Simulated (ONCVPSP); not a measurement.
# W: generating and testing an ONCV potential

Aim: build the potential from the settings below, then test how well it stands in for the atom: other configurations, scattering, ghost states and the plane-wave cutoff that it needs.

Program: ONCVPSP 4.0.1.1 (patched build). Reference atom: PBEsol, scalar-relativistic, spherical and spin-unpolarised. All values are calculated.

## 1. The design

Typed settings, in words:

| Quantity | Value |
| --- | --- |
| element | tungsten (W, Z = 74) |
| type | optimised norm-conserving Vanderbilt (ONCV) |
| frozen core | [Kr] 4d10 4f14 |
| valence charge | 14 |
| reference configuration | 5s2 5p6 5d4 6s2 |
| partial waves | 5s+6s: rc 1.40 bohr, ncon 4, nbas 8, qcut 5.7 1/bohr, 3 projectors, debl 2.7 Ha; 5p: rc 1.14 bohr, ncon 4, nbas 7, qcut 10.4 1/bohr, 3 projectors, debl 1.5 Ha; 5d: rc 1.96 bohr, ncon 5, nbas 10, qcut 5.8 1/bohr, 2 projectors, debl 3.3 Ha |
| local potential | polynomial inside 1.02 bohr (lpopt 5, dvloc0 4 Ha) |
| core correction | not asked for |

The outer shells as boxes (Hund's rule for the drawing; the calculation is spin-unpolarised):

```
[Kr] core
4d [↑↓][↑↓][↑↓][↑↓][↑↓]
4f [↑↓][↑↓][↑↓][↑↓][↑↓][↑↓][↑↓]
5s [↑↓]
5p [↑↓][↑↓][↑↓]
5d [↑ ][↑ ][↑ ][↑ ][  ]
6s [↑↓]
```

## 2. Generating the potential

Input file W.dat:

```
# ATOM AND REFERENCE CONFIGURATION
# atsym  z   nc   nv     iexc    psfile
  W 74.00   10    4  -116133      upf
#
#   n    l    f
    1    0    2.00
    2    0    2.00
    2    1    6.00
    3    0    2.00
    3    1    6.00
    3    2   10.00
    4    0    2.00
    4    1    6.00
    4    2   10.00
    4    3   14.00
    5    0    2.00
    5    1    6.00
    5    2    4.00
    6    0    2.00
#
# PSEUDOPOTENTIAL AND OPTIMIZATION
# lmax
    2
#
#   l,   rc,      ep,       ncon, nbas, qcut
    0    1.40    0.00    4    8    5.70
    1    1.14    0.00    4    7   10.40
    2    1.96    0.00    5   10    5.80
#
# LOCAL POTENTIAL
# lloc, lpopt,  rc(5),   dvloc0
    4    5    1.02    4.00
#
# VANDERBILT-KLEINMAN-BYLANDER PROJECTORs
# l, nproj, debl
    0    3    2.70
    1    3    1.50
    2    2    3.30
#
# MODEL CORE CHARGE
# icmod, fcfact, rcfact
    0    0.00    0.00
#
# LOG DERIVATIVE ANALYSIS
# epsh1, epsh2, depsh
   -4.00    5.00    0.02
#
# OUTPUT GRID
# rlmax, drl
    6.00    0.01
#
# TEST CONFIGURATIONS
# ncnf
    4
# nvcnf
#   n    l    f
    4
    5    0    2.00
    5    1    6.00
    5    2    4.00
    6    0    1.00
#
    4
    5    0    2.00
    5    1    6.00
    5    2    4.00
    6    0    0.00
#
    4
    5    0    2.00
    5    1    6.00
    5    2    3.00
    6    0    0.00
#
    5
    5    0    2.00
    5    1    6.00
    5    2    4.00
    6    0    0.00
    6    1    2.00
#
```

Run with:

```bash
oncvpsp.x < W.dat > W.out
```

What the program wrote to W.out (without the consistency checks and plot data):

```text
ONCVPSP  (Optimized Norm-Conservinng Vanderbilt PSeudopotential)
scalar-relativistic version 4.0.1.1, modified

#   n    l    f        energy (Ha)
    1    0    2.00    -2.5530704E+03
    2    0    2.00    -4.4066352E+02
    2    1    6.00    -3.8539598E+02
    3    0    2.00    -1.0147935E+02
    3    1    6.00    -8.5116125E+01
    3    2   10.00    -6.6296153E+01
    4    0    2.00    -2.0922913E+01
    4    1    6.00    -1.5555596E+01
    4    2   10.00    -8.7561434E+00
    4    3   14.00    -1.2214840E+00
    5    0    2.00    -2.9071632E+00
    5    1    6.00    -1.5883655E+00
    5    2    4.00    -1.6581476E-01
    6    0    2.00    -2.1116774E-01

Reference configufation results
  iterations    29
  all-electron total energy (Ha)   -1.61377668D+04

Begin loop to  construct optimized pseudo wave functions
and semi-local pseudopoentials for all angular momenta

   Wellstate for l =  0  n =  7
     eigenvalue =   2.4888
     asymptotic potential =   2.9888
     half-point radius =  2.6887

Calculating optimized projector #   1

 for l=   0

    Fraction of norm inside rc  0.839771
    Optimizing pswf for qcut=   5.69 a_B^-1,  ecut=  16.20 Ha
    Residual kinetic energy error=  6.23D-03 Ha

    Energy error per electron        Cutoff
         Ha          eV             Ha
         0.01000     0.27211       14.89
         0.00100     0.02721       70.81
         0.00010     0.00272       91.65
         0.00001     0.00027      125.51

Calculating optimized projector #   2

 for l=   0

    Fraction of norm inside rc  0.041528
    Optimizing pswf for qcut=   5.69 a_B^-1,  ecut=  16.20 Ha
    Residual kinetic energy error=  1.77D-03 Ha

    Energy error per electron        Cutoff
         Ha          eV             Ha
         0.01000     0.27211       11.64
         0.00100     0.02721       17.69
         0.00010     0.00272       50.39
         0.00001     0.00027       91.69

Calculating optimized projector #   3

 for l=   0

    Fraction of norm inside rc  0.068834
    Optimizing pswf for qcut=   5.69 a_B^-1,  ecut=  16.20 Ha
    Residual kinetic energy error=  9.11D-03 Ha

    Energy error per electron        Cutoff
         Ha          eV             Ha
         0.01000     0.27211       15.87
         0.00100     0.02721       32.36
         0.00010     0.00272       61.54
         0.00001     0.00027       99.09

WARNING wellstate: negative energy specified for n= 6 l=  1
WARNING scattering state with energy  0.25000000
WARNING will be used for the first projector

   Wellstate for l =  1  n =  6
     eigenvalue =   0.2500
     asymptotic potential =   0.7500
     half-point radius =  3.7586

   Wellstate for l =  1  n =  7
     eigenvalue =   1.7500
     asymptotic potential =   2.2500
     half-point radius =  3.5094

Calculating optimized projector #   1

 for l=   1

    Fraction of norm inside rc  0.438638
    Optimizing pswf for qcut=  10.41 a_B^-1,  ecut=  54.19 Ha
    Residual kinetic energy error=  3.53D-06 Ha

    Energy error per electron        Cutoff
         Ha          eV             Ha
         0.01000     0.27211       27.48
         0.00100     0.02721       35.67
         0.00010     0.00272       41.90
         0.00001     0.00027       47.67

Calculating optimized projector #   2

 for l=   1

    Fraction of norm inside rc  0.061298
    Optimizing pswf for qcut=  10.41 a_B^-1,  ecut=  54.19 Ha
    Residual kinetic energy error=  6.01D-05 Ha

    Energy error per electron        Cutoff
         Ha          eV             Ha
         0.01000     0.27211       27.64
         0.00100     0.02721       40.73
         0.00010     0.00272       51.55
         0.00001     0.00027      122.67

Calculating optimized projector #   3

 for l=   1

    Fraction of norm inside rc  0.052898
    Optimizing pswf for qcut=  10.41 a_B^-1,  ecut=  54.19 Ha
    Residual kinetic energy error=  1.97D-04 Ha

    Energy error per electron        Cutoff
         Ha          eV             Ha
         0.01000     0.27211       33.45
         0.00100     0.02721       46.58
         0.00010     0.00272       57.60
         0.00001     0.00027      128.75

   Wellstate for l =  2  n =  7
     eigenvalue =   3.1342
     asymptotic potential =   3.6342
     half-point radius =  3.2780

Calculating optimized projector #   1

 for l=   2

    Fraction of norm inside rc  0.543803
    Optimizing pswf for qcut=   5.80 a_B^-1,  ecut=  16.82 Ha
    Residual kinetic energy error=  7.74D-05 Ha

    Energy error per electron        Cutoff
         Ha          eV             Ha
         0.01000     0.27211       10.55
         0.00100     0.02721       13.67
         0.00010     0.00272       16.71
         0.00001     0.00027       38.84

Calculating optimized projector #   2

 for l=   2

    Fraction of norm inside rc  0.163882
    Optimizing pswf for qcut=   5.80 a_B^-1,  ecut=  16.82 Ha
    Residual kinetic energy error=  1.00D-03 Ha

    Energy error per electron        Cutoff
         Ha          eV             Ha
         0.01000     0.27211       12.95
         0.00100     0.02721       16.73
         0.00010     0.00272       25.67
         0.00001     0.00027       48.22

Construct Vanderbilt / Kleinmman-Bylander projectors

B matrix Hermiticity error, ll=   0
   1   2    3.7548E-04
   1   3   -9.8868E-04
   2   3    1.6188E-04

  Orthonormal projector coefficients  3.5150E+01  1.2729E+01  3.5356E+00

B matrix Hermiticity error, ll=   1
   1   2    2.5922E-04
   1   3   -4.8259E-04
   2   3    9.1669E-05

  Orthonormal projector coefficients -7.4897E+01 -1.7710E+01  6.1068E+00

B matrix Hermiticity error, ll=   2
   1   2   -3.1394E-04

  Orthonormal projector coefficients  6.4853E+00  9.9260E-01

Pseudoatom total energy  -67.798046

Diagnostic tests using Vanderbilt-Kleinman-Bylander pseudopotentials
  1 or more projectors used as specified by nproj input data

   l    rcore       rmatch      e in        delta e   norm test  slope test

   0   1.4054158   1.4480872  -2.9071632  -0.0000068   1.0002204   1.0002312
   0   1.4054158   1.4480872  -0.2111677   0.0000076   1.0000784   1.0000705
   0   1.4054158   1.4480872   2.4888323   0.0001259   1.0005437   1.0005437

   1   1.1467625   1.1815807  -1.5883655  -0.0000448   1.0001672   1.0001754
run_diag: lschvkbbe ERROR   2   2   1  60  2.50000004E-01  1.75000004E-01
   1   1.1467625   1.1815807   0.2500000  -0.0750000   0.0911932   0.0958647
run_diag: lschvkbbe ERROR   3   2   1  60  1.75000001E+00  1.52500001E+00
   1   1.1467625   1.1815807   1.7500000  -0.2250000   0.1673340   0.1933368

   2   1.9646796   2.0243315  -0.1658148   0.0000007   1.0000495   1.0000578
   2   1.9646796   2.0243315   3.1341852   0.0000788   1.0002572   1.0002572

 Testing for bound ghosts
   n   l    E NL Schr. Eq   E Basis Diag.   E Cutoff

   1   0       -2.907170       -2.907162    177.02
   2   0       -0.211160       -0.066373    177.02

       1                      -16.803927    229.15  WARNING - GHOST(-)
   2   1       -1.588410       -1.585226    229.15

   3   2       -0.165814       -0.162095    143.48

 Testing for highly-localized positive-energy ghosts
       l    <radius>/rc     E Basis Diag.   E Cutoff

       0        0.718816       15.251432    177.02  WARNING - GHOST(+)

       1        0.301835       79.163681    229.15  WARNING - GHOST(+)

Test configuration 0

   n   l     f        eae           eps        diff
   1   0  2.0000-2553.07035594
   2   0  2.0000 -440.66351666
   2   1  6.0000 -385.39597653
   3   0  2.0000 -101.47934596
   3   1  6.0000  -85.11612531
   3   2 10.0000  -66.29615277
   4   0  2.0000  -20.92291347
   4   1  6.0000  -15.55559620
   4   2 10.0000   -8.75614341
   4   3 14.0000   -1.22148396
   5   0  2.0000   -2.90716324   -2.90717007   -6.83D-06
   5   1  6.0000   -1.58836548   -1.58841024   -4.48D-05
   5   2  4.0000   -0.16581476   -0.16581406    6.94D-07
   6   0  2.0000   -0.21116774   -0.21116018    7.56D-06

    Total energies and differences
      AE_ref= -1.61377668D+04  AE_tst= -1.61377668D+04  dif=  0.00D+00
      PS_ref= -6.77980462D+01  PS_tst= -6.77980462D+01  dif= -2.84D-14
      PSP excitation error=  2.84D-14

Test configuration 1

   n   l     f        eae           eps        diff
   1   0  2.0000-2553.34794314
   2   0  2.0000 -440.93914128
   2   1  6.0000 -385.67166444
   3   0  2.0000 -101.75520246
   3   1  6.0000  -85.39198435
   3   2 10.0000  -66.57187193
   4   0  2.0000  -21.19886373
   4   1  6.0000  -15.83150839
   4   2 10.0000   -9.03193799
   4   3 14.0000   -1.49722056
   5   0  2.0000   -3.18310347   -3.18345417   -3.51D-04
   5   1  6.0000   -1.86511545   -1.86534138   -2.26D-04
   5   2  4.0000   -0.43272265   -0.43270655    1.61D-05
   6   0  1.0000   -0.44926419   -0.44923623    2.80D-05

    Total energies and differences
      AE_ref= -1.61377668D+04  AE_tst= -1.61374388D+04  dif=  3.28D-01
      PS_ref= -6.77980462D+01  PS_tst= -6.74699503D+01  dif=  3.28D-01
      PSP excitation error= -1.05D-04

Test configuration 2

   n   l     f        eae           eps        diff
   1   0  2.0000-2553.66649533
   2   0  2.0000 -441.25502651
   2   1  6.0000 -385.98764635
   3   0  2.0000 -102.07105197
   3   1  6.0000  -85.70783942
   3   2 10.0000  -66.88758844
   4   0  2.0000  -21.51478328
   4   1  6.0000  -16.14738693
   4   2 10.0000   -9.34766730
   4   3 14.0000   -1.81273455
   5   0  2.0000   -3.49822522   -3.49922746   -1.00D-03
   5   1  6.0000   -2.18009576   -2.18069543   -6.00D-04
   5   2  4.0000   -0.73153378   -0.73142402    1.10D-04

    Total energies and differences
      AE_ref= -1.61377668D+04  AE_tst= -1.61368620D+04  dif=  9.05D-01
      PS_ref= -6.77980462D+01  PS_tst= -6.68930577D+01  dif=  9.05D-01
      PSP excitation error= -1.82D-04

Test configuration 3

   n   l     f        eae           eps        diff
   1   0  2.0000-2554.14547189
   2   0  2.0000 -441.73581514
   2   1  6.0000 -386.46845971
   3   0  2.0000 -102.54892266
   3   1  6.0000  -86.18572487
   3   2 10.0000  -67.36599867
   4   0  2.0000  -21.99217960
   4   1  6.0000  -16.62490486
   4   2 10.0000   -9.82536995
   4   3 14.0000   -2.28938282
   5   0  2.0000   -3.96917981   -3.97275061   -3.57D-03
   5   1  6.0000   -2.64079112   -2.64320715   -2.42D-03
   5   2  3.0000   -1.14391087   -1.14433633   -4.25D-04

    Total energies and differences
      AE_ref= -1.61377668D+04  AE_tst= -1.61359284D+04  dif=  1.84D+00
      PS_ref= -6.77980462D+01  PS_tst= -6.59592157D+01  dif=  1.84D+00
      PSP excitation error= -4.31D-04

Test configuration 4

psatom: WARNING lschvkbb convergence error n,l,iter=   3   1   2
ea(ii),et,emin,emax -4.729960E-01 -5.202956E-01 -5.202956E-01 -5.202956E-01
run_config: WARNING for fully non-local PS atom, stg. 2
 WARNING no output for configuration 5
```

It took 8.3 s on 1 thread of Neoverse-N1, shared host.

The projector energies used in the p channel were -1.588, 0.250, 1.750 Ha; the program set a typed value aside.

Partial waves on a coarse radial grid (AE all-electron, PS pseudo):

| r (bohr) | 5p AE | 5p PS | 5s AE | 5s PS |
| --- | --- | --- | --- | --- |
| 0.098 | 0.1660 | 0.0030 | 0.1237 | 0.1047 |
| 0.196 | 0.2047 | 0.0171 | 0.2366 | 0.2115 |
| 0.294 | -0.3633 | 0.0570 | -0.4690 | 0.3263 |
| 0.392 | -0.5355 | 0.1397 | -0.5907 | 0.4549 |
| 0.490 | -0.3115 | 0.2704 | -0.2133 | 0.5944 |
| 0.588 | 0.0660 | 0.4379 | 0.2921 | 0.7325 |
| 0.686 | 0.4322 | 0.6204 | 0.7142 | 0.8545 |
| 0.784 | 0.7169 | 0.7914 | 0.9889 | 0.9526 |
| 0.882 | 0.9052 | 0.9264 | 1.1239 | 1.0241 |
| 0.980 | 1.0071 | 1.0104 | 1.1518 | 1.0631 |
| 1.078 | 1.0411 | 1.0410 | 1.1074 | 1.0584 |
| 1.176 | 1.0258 | 1.0257 | 1.0202 | 1.0040 |
| 1.274 | 0.9778 | 0.9776 | 0.9116 | 0.9093 |
| 1.372 | 0.9096 | 0.9095 | 0.7965 | 0.7963 |
| 1.470 | 0.8311 | 0.8310 | 0.6841 | 0.6839 |
| 1.568 | 0.7488 | 0.7487 | 0.5799 | 0.5797 |
| 1.666 | 0.6674 | 0.6673 | 0.4864 | 0.4863 |
| 1.764 | 0.5897 | 0.5896 | 0.4046 | 0.4045 |
| 1.862 | 0.5175 | 0.5174 | 0.3343 | 0.3342 |
| 1.960 | 0.4516 | 0.4515 | 0.2747 | 0.2746 |
| 2.058 | 0.3923 | 0.3922 | 0.2247 | 0.2246 |
| 2.156 | 0.3395 | 0.3394 | 0.1831 | 0.1830 |
| 2.254 | 0.2928 | 0.2928 | 0.1487 | 0.1486 |
| 2.352 | 0.2519 | 0.2519 | 0.1204 | 0.1204 |
| 2.450 | 0.2163 | 0.2162 | 0.0973 | 0.0973 |
| 2.548 | 0.1853 | 0.1852 | 0.0785 | 0.0785 |

## 3. The configuration tests of the same run

1 test gave no usable energy difference (5s2 5p6 5d4 6s0 6p2).

The tests as a table, with energies relative to 5s2 5p6 5d4 6s2.

```csv
valence configuration,charge,ΔE all-electron (eV),error AE − PS (meV)
5s2 5p6 5d4 6s1,+1,8.925,-2.9
5s2 5p6 5d4 6s0,+2,24.621,-5.0
5s2 5p6 5d3 6s0,+3,50.025,-12
```

## 4. Logarithmic derivatives

Taken from the files of the generation run. The phase is arctan(r·R′/R) of the radial function R, unwrapped, with energies in Ha. A pole is an energy at which the radial function vanishes at the test radius. The pseudo phase is shifted by a multiple of π to meet the all-electron one at the reference energy. Levels narrower than the energy grid can be missing from the poles. The last column is the largest difference on the grid between −0.5 and +0.5 Ha.

| channel | radius (bohr) | reference (Ha) | poles AE | poles PS | window around the reference with phases within 0.05 rad (Ha) | largest difference near zero (rad) |
| --- | --- | --- | --- | --- | --- | --- |
| s | 1.42 | -0.21 | -1.43 | -1.43 | the whole range | 0.000 |
| p | 1.16 | -1.59 | 4.49 | 4.49 | the whole range | 0.000 |
| d | 1.99 | -0.17 | 0.85 | 0.85 | the whole range | 0.000 |

Phases (rad) along the scan:

| E (Ha) | d AE | d PS | s AE | s PS |
| --- | --- | --- | --- | --- |
| -3.98 | 1.341 | 1.341 | -0.269 | -0.269 |
| -3.50 | 1.319 | 1.319 | -0.902 | -0.902 |
| -3.02 | 1.290 | 1.290 | -1.221 | -1.221 |
| -2.54 | 1.249 | 1.249 | -1.385 | -1.385 |
| -2.06 | 1.186 | 1.186 | -1.484 | -1.484 |
| -1.58 | 1.072 | 1.072 | -1.553 | -1.553 |
| -1.10 | 0.806 | 0.806 | -1.606 | -1.606 |
| -0.62 | -0.052 | -0.052 | -1.650 | -1.650 |
| -0.14 | -1.077 | -1.077 | -1.692 | -1.692 |
| 0.34 | -1.414 | -1.414 | -1.733 | -1.733 |
| 0.82 | -1.563 | -1.563 | -1.777 | -1.777 |
| 1.30 | -1.665 | -1.665 | -1.827 | -1.827 |
| 1.78 | -1.767 | -1.767 | -1.889 | -1.889 |
| 2.26 | -1.909 | -1.909 | -1.972 | -1.972 |
| 2.74 | -2.205 | -2.205 | -2.090 | -2.090 |
| 3.22 | -3.065 | -3.064 | -2.276 | -2.276 |
| 3.70 | -4.019 | -4.019 | -2.591 | -2.590 |
| 4.18 | -4.347 | -4.348 | -3.084 | -3.084 |
| 4.66 | -4.484 | -4.485 | -3.614 | -3.613 |

## 5. Convergence and ghost test

Read off the output, the cutoffs (Ha) at which the residual kinetic energy of the hardest occupied pseudo-wave falls to 1 and 0.1 mHa per electron: 71 Ha and 92 Ha.

The program's own ghost test: GHOST(-) flagged for p at -457.3 eV; GHOST(+) flagged for s at 415.0 eV, p at 2154.2 eV.

Cutoff (Ha) at which the first wave of each channel reaches a given error (Ha per electron):

| error | s | p | d |
| --- | --- | --- | --- |
| 1.0e-02 | 14.9 | 27.5 | 10.5 |
| 3.2e-03 | 26.3 | 31.9 | 12.2 |
| 1.0e-03 | 70.8 | 35.7 | 13.7 |
| 3.2e-04 | 84.1 | 38.8 | 15.1 |
| 1.0e-04 | 91.7 | 41.9 | 16.7 |
| 3.2e-05 | 100.3 | 44.5 | 21.8 |
| 1.0e-05 | 125.5 | 47.7 | 38.8 |

## 6. Summary of results

```
                                                quantity                                           value
  cutoffs for 1 and 0.1 mHa per electron, occupied waves                                 71 Ha and 92 Ha
                                            bound ghosts                                 p at -457.26 eV
                                          GHOST(+) flags                       s at 415 eV, p at 2154 eV
                            largest test error (AE − PS)  -12 meV, for 5s2 5p6 5d3 6s0 (1 test unsolved)
largest phase difference near zero energy, channels read                                       0.000 rad
                 projector energies reset by the program                      p: -1.588, 0.250, 1.750 Ha
```

A bound ghost (p) makes it unfit for use: electrons can fall into a state that the atom doesn't have. The worst unpolarised test, 5s2 5p6 5d3 6s0, is off by 12 meV on 50.0 eV; by total energies transferability rates as good where solved. Atomic tests can pass in spite of a ghost, since they solve only for the levels asked. Of the tests 1 gave no usable energy difference, which is a warning in itself. It counts as very hard, with 71 Ha needed at the looser tolerance. At the looser tolerance the 5s wave is the slowest; 5p needs 36 Ha. Near zero energy the phases of the channels with partial waves agree within 0.001 rad. The program also flags highly localised states, GHOST(+) (s, p). These are tests on the free atom; a crystal test is still owed.
